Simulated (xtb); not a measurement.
# One shape, several levels: CH4BInO (SMILES B1[CH2][InH][O]1)

Wanted: a comparison of 3 runs (GFN-FF, GFN2-xTB, GFN1-xTB) of CH4BInO. 

The calculation is run with xtb 6.7.1.

7 further runs of the same task are left out: 1 that didn't finish, 6 set aside as unsound or not needed.

**1. The structure to begin with**

The species is CH4BInO (8 atoms), meant as a singlet with charge 0. As SMILES, `B1[CH2][InH][O]1`. The shape comes from GFN2-xTB, which is rough for such elements, and wasn't checked as a minimum.

Bond lengths: B1–C2 1.614 Å, C2–In3 2.289 Å, B1–O4 1.303 Å, In3–O4 2.167 Å, B1–H5 1.177 Å, C2–H6 1.090 Å, C2–H7 1.090 Å, In3–H8 1.829 Å. Some angles: B1–C2–In3 81.5°, C2–B1–O4 116.9°, C2–In3–O4 67.9°, B1–O4–In3 93.7°, B1–C2–H6 119.1°, B1–C2–H7 118.8°, In3–C2–H6 111.8°, In3–C2–H7 111.5°, C2–B1–H5 120.2°, O4–B1–H5 122.9°.

**2. Energy and forces at GFN-FF (run 1)**

detailed.inp

```
$chrg 0
$spin 0
$end
```

mol.xyz

```xyz
8

B     -0.727120     0.553960    -0.713040
C      0.607880     0.806080     0.159040
In     0.279270    -1.400130     0.674710
O     -1.236740    -0.645210    -0.677770
H     -1.198000     1.430140    -1.342620
H      0.551150     1.440950     1.043740
H      1.554190     0.957830    -0.361050
H      0.169370    -3.143620     1.216980
```

On the command line:

```console
$ xtb mol.xyz --gfnff --grad -I detailed.inp > run.log 2> xtb.err
```

Log:

```text
* xtb version 6.7.1
[...]
         ::                     SUMMARY                     ::
         :::::::::::::::::::::::::::::::::::::::::::::::::::::
         :: total energy              -0.878055684027 Eh    ::
         :: gradient norm              0.102561577054 Eh/a0 ::
         ::.................................................::
         :: bond energy               -0.889076422052 Eh    ::
         :: angle energy               0.023615512493 Eh    ::
         :: torsion energy             0.003026703579 Eh    ::
         :: repulsion energy           0.034488791697 Eh    ::
         :: electrostat energy        -0.047146306701 Eh    ::
         :: dispersion energy         -0.002809980836 Eh    ::
         :: HB energy                  0.000000000000 Eh    ::
         :: XB energy                  0.000000000000 Eh    ::
         :: bonded atm energy         -0.000153982207 Eh    ::
         :: external energy            0.000000000000 Eh    ::
         :: add. restraining           0.000000000000 Eh    ::
         :: total charge               0.000000000000 e     ::
[...]
molecular dipole:
                 x           y           z       tot (Debye)
 q only:        0.790       0.275       0.480       2.452
           -------------------------------------------------
          | TOTAL ENERGY               -0.878055684027 Eh   |
          | GRADIENT NORM               0.102561577054 Eh/α |
           -------------------------------------------------
########################################################################
[WARNING] Runtime exception occurred
-1- gfnff_setup: Could not read topology file.
########################################################################
[...]
```

Standard error:

```text
normal termination of xtb
```

Wall time 0.013 s (1 thread of Arm Neoverse V1, shared host).

**3. Energy and forces at GFN2-xTB (run 2)**

mol.xyz

```xyz
8

B     -0.72712000     0.55396000    -0.71304000
C      0.60788000     0.80608000     0.15904000
In     0.27927000    -1.40013000     0.67471000
O     -1.23674000    -0.64521000    -0.67777000
H     -1.19800000     1.43014000    -1.34262000
H      0.55115000     1.44095000     1.04374000
H      1.55419000     0.95783000    -0.36105000
H      0.16937000    -3.14362000     1.21698000
```

On the command line:

```console
$ xtb mol.xyz --json --gfn 2 -c 0 --grad > xtb.out
```

Log:

```text
* xtb version 6.7.1
[...]
          :  # basis functions                  26          :
[...]
          :  # electrons                        20          :
[...]
          :  Hamiltonian                  GFN2-xTB          :
[...]
          :  net charge                          0          :
          :  unpaired electrons                  0          :
[...]
   *** convergence criteria satisfied after 15 iterations ***
[...]
         ::                     SUMMARY                     ::
         :::::::::::::::::::::::::::::::::::::::::::::::::::::
         :: total energy             -10.692949584885 Eh    ::
         :: gradient norm              0.000744971319 Eh/a0 ::
         :: HOMO-LUMO gap              2.228181641256 eV    ::
         ::.................................................::
         :: SCC energy               -10.772465183099 Eh    ::
         :: -> isotropic ES            0.062227206776 Eh    ::
         :: -> anisotropic ES          0.003627499511 Eh    ::
         :: -> anisotropic XC          0.002217344921 Eh    ::
         :: -> dispersion             -0.003768210068 Eh    ::
         :: repulsion energy           0.079515598214 Eh    ::
         :: add. restraining           0.000000000000 Eh    ::
         :: total charge              -0.000000000000 e     ::
         :::::::::::::::::::::::::::::::::::::::::::::::::::::
[...]
        10        2.0000           -0.3762445             -10.2381 (HOMO)
        11                         -0.2943603              -8.0100 (LUMO)
[...]
          | TOTAL ENERGY              -10.692949584885 Eh   |
          | GRADIENT NORM               0.000744971319 Eh/α |
          | HOMO-LUMO GAP               2.228181641256 eV   |
           -------------------------------------------------
[...]
```

Standard error:

```text
normal termination of xtb
```

Run time: 0.022 s. Hardware: 1 thread of Arm Neoverse V1, shared host.

**4. Energy and forces at GFN1-xTB (run 3)**

coord

```
$coord
     -1.374057659738      1.046832683998     -1.347450315903  b
      1.148726716638      1.523270434538      0.300542042860  c
      0.527743814824     -2.645862238872      1.275017113546  in
     -2.337099887370     -1.219270192870     -1.280799675488  o
     -2.263891897302      2.702572919872     -2.537184089445  h
      1.041522553587      2.723000859280      1.972382745317  h
      2.936993445632      1.810036373950     -0.682285617296  h
      0.320062913728     -5.940580839896      2.299758899147  h
$end
```

On the command line:

```console
$ xtb coord --json --gfn1 --grad --parallel 1 > run.log 2> xtb.err
```

Log:

```text
* xtb version 6.7.1
[...]
          :  # basis functions                  30          :
[...]
          :  # electrons                        20          :
[...]
          :  Hamiltonian                  GFN1-xTB          :
[...]
          :  net charge                          0          :
          :  unpaired electrons                  0          :
[...]
   *** convergence criteria satisfied after 12 iterations ***
[...]
         ::                     SUMMARY                     ::
         :::::::::::::::::::::::::::::::::::::::::::::::::::::
         :: total energy             -11.890969866366 Eh    ::
         :: gradient norm              0.042452672122 Eh/a0 ::
         :: HOMO-LUMO gap              3.778212358257 eV    ::
         ::.................................................::
         :: SCC energy               -11.984526506168 Eh    ::
         :: -> electrostatic           0.058836303445 Eh    ::
         :: repulsion energy           0.095575724017 Eh    ::
         :: dispersion energy         -0.002019084214 Eh    ::
         :: halogen bond corr.         0.000000000000 Eh    ::
         :: add. restraining           0.000000000000 Eh    ::
         :: total charge              -0.000000000000 e     ::
         :::::::::::::::::::::::::::::::::::::::::::::::::::::
[...]
        10        2.0000           -0.3884294             -10.5697 (HOMO)
        11                         -0.2495826              -6.7915 (LUMO)
[...]
          | TOTAL ENERGY              -11.890969866366 Eh   |
          | GRADIENT NORM               0.042452672122 Eh/α |
          | HOMO-LUMO GAP               3.778212358257 eV   |
           -------------------------------------------------
[...]
```

Standard error:

```text
normal termination of xtb
```

Wall time 0.022 s (1 thread of Arm Neoverse V1, shared host).

**5. The series**

| run | level | energy (Eh) | dipole moment (D) | dispersion energy (kJ/mol) | largest force (eV/Å) | wall time |
| --- | --- | --- | --- | --- | --- | --- |
| 1 | GFN-FF | -0.878056 | 2.45 | -7.38 | 3.542 | 0.013 s |
| 2 | GFN2-xTB | -10.692950 | 3.79 | -9.89 | 0.025 | 0.022 s |
| 3 | GFN1-xTB | -11.890970 | 5.23 | -5.30 | 1.271 | 0.022 s |

**6. Summary of results**

| quantity | value |
| --- | --- |
| run 3: total energy | -11.89097 Eh |
| run 3: dipole moment | 5.23 D |
| run 3: HOMO energy | -10.57 eV |
| run 3: LUMO energy | -6.79 eV |
| run 3: HOMO–LUMO gap | 3.78 eV |
| run 3: dispersion energy | -5.30 kJ/mol |
| run 3: largest force on an atom | 1.271 eV/Å |

In words: The dipole moment (its size) runs from 2.45 D (GFN-FF) to 5.23 D (GFN1-xTB). Force-field and semi-empirical energies have zeros of their own, so their totals don't compare. All runs together took 0.057 s, the longest 0.022 s.
